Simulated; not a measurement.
# Cs4N3: from a guess to a relaxed structure, part 4 of 4

Where does this trial cell of Cs4N3 go when cell and atoms are let free?

DFT PBE, scalar-relativistic, plane waves, PAW.

## Step 6: A run with other settings

The input, input.yaml:

```yaml
crystal:
  lattice:
    - [6.2677011385, 0.0, 0.0]
    - [0.0, 6.2677011385, 0.0]
    - [0.0, 0.0, 6.2677011385]
  atoms:
    - { symbol: Cs, position: [0.5, 0.0, 0.0] }
    - { symbol: Cs, position: [0.0, 0.5, 0.0] }
    - { symbol: Cs, position: [0.0, 0.0, 0.5] }
    - { symbol: Cs, position: [0.5, 0.5, 0.5] }
    - { symbol: "N", position: [0.0, 0.5, 0.5], spin: 1.72 }
    - { symbol: "N", position: [0.5, 0.0, 0.5], spin: 1.72 }
    - { symbol: "N", position: [0.5, 0.5, 0.0], spin: 1.72 }
basis:
  ecutwfc: "120 eV"
kpoints:
  mp_grid: { grid: [6, 6, 6] }
hamiltonian:
  xc: pbe
scf:
  occupations: { method: gaussian, width: 0.1 }
  max_iter: 75
output:
  forces: true
  eigenvalues: true
  stress: true
magnetization:
  spin_polarized: true
```

The run is started by

```
> dft run input.yaml --threads 1 --pin off --max-ram 2048MiB --backend cpu --events-out ev --progress --plain --runs-dir out
```

Standard output, cut to the lines that bear on the results:

```text
Warning: basis.ecutwfc = 120 eV is below the records' recommended 420 eV, and the density's cutoff is lower with it unless basis.ecutrho_ratio is high enough to keep the records' density cutoff: compare with a run at a higher cutoff
Warning: RAYON_NUM_THREADS=1 ignored (pool sized by the plan → 1); use --threads N
[...]
Pseudopotentials: kind: paw
Pseudopotential: Cs, paw, valence charge 9, recommended cutoff 420 eV (normal), Cs.paw
Pseudopotential: N, paw, valence charge 5, recommended cutoff 420 eV (normal), N.paw
Functional definition: PBE
[...]
  atom   1  Cs    -0.00000000    -0.00000000     0.00000000
  atom   2  Cs     0.00000000     0.00000000     0.00000000
  atom   3  Cs     0.00000000     0.00000000     0.00000000
  atom   4  Cs     0.00000000     0.00000000     0.00000000
  atom   5  N      0.00000000     0.00000000     0.00000000
  atom   6  N      0.00000000    -0.00000000     0.00000000
  atom   7  N      0.00000000     0.00000000     0.00000000
[...]
--- Stress (GPa, compression-positive) ---
        1.780666       0.000000       0.000000
       -0.000000       1.780666       0.000000
        0.000000       0.000000       1.780666
  P = ⅓ Tr σ = 1.7807 GPa (17.807 kbar)
--- Band table (eV; the first three rows and the last of 40) ---
[...]
```

Wall time 7 s (1 thread of Arm Neoverse V1, shared host); peak memory 0.32 GiB.

## Step 7: Can this result be trusted?

This run ends as converged, with warnings (cutoff below recommended). Its log warns: «basis.ecutwfc = 120 eV is below the records' recommended 420 eV ...»

Look at the input: basis.ecutwfc is 120 eV. The basis cutoff is far too low: the plane waves can't represent the orbitals near the cores. The potentials' recommended cutoff is 420 eV.

The way back: set basis.ecutwfc to 420.

| run | ending | energy change | pressure (GPa) | gap (eV) | abs. moment (μB) | force (eV/Å) | cycles | time |
| --- | --- | --- | --- | --- | --- | --- | --- | --- |
| step 5 | converged | 0 | 0.0 | 0.00 | 5.26 | 0.00 | - | 2 min |
| altered | converged | +7.07 eV/atom | 1.8 | 0.00 | 5.13 | 0.00 | 15 | 7 s |

Changing the cutoff moves the energy by +7.07 eV/atom, and the pressure goes from 0.0 to 1.8 GPa and the absolute moment goes from 5.26 to 5.13 μB. The lower cutoff gives the higher energy: the smaller basis describes the state less well. The log warns that the cutoff is under what these potentials recommend, so the shift is basis error.

## Step 8: What came out

The summary covers parts 1 to 4. Changes of volume or cell count from the first structure of part 1.

| quantity | value |
| --- | --- |
| symmetry at the end (tolerance 0.05 Å) | space group Pm-3m (No. 221) |
| conventional cell | a = 6.268 Å, b = 6.268 Å, c = 6.268 Å, α = 90.00°, β = 90.00°, γ = 90.00° |
| volume | 35.17 Å³/atom |
| energy over the elements (uncorrected; H, N, O, F and Cl as molecules) | +1.11 eV/atom |
| gap on the mesh | none (metal) |
| total moment | 5.01 μB/cell |

**Reading.** The space group Pm-3m (No. 221) is kept, and the volume per atom shrinks by 11.9 % from the first guess. With a positive formation energy it can't be a ground state. No finished test with a distortion of lower symmetry is shown, so the end may be a saddle point. Other magnetic orders were not searched.
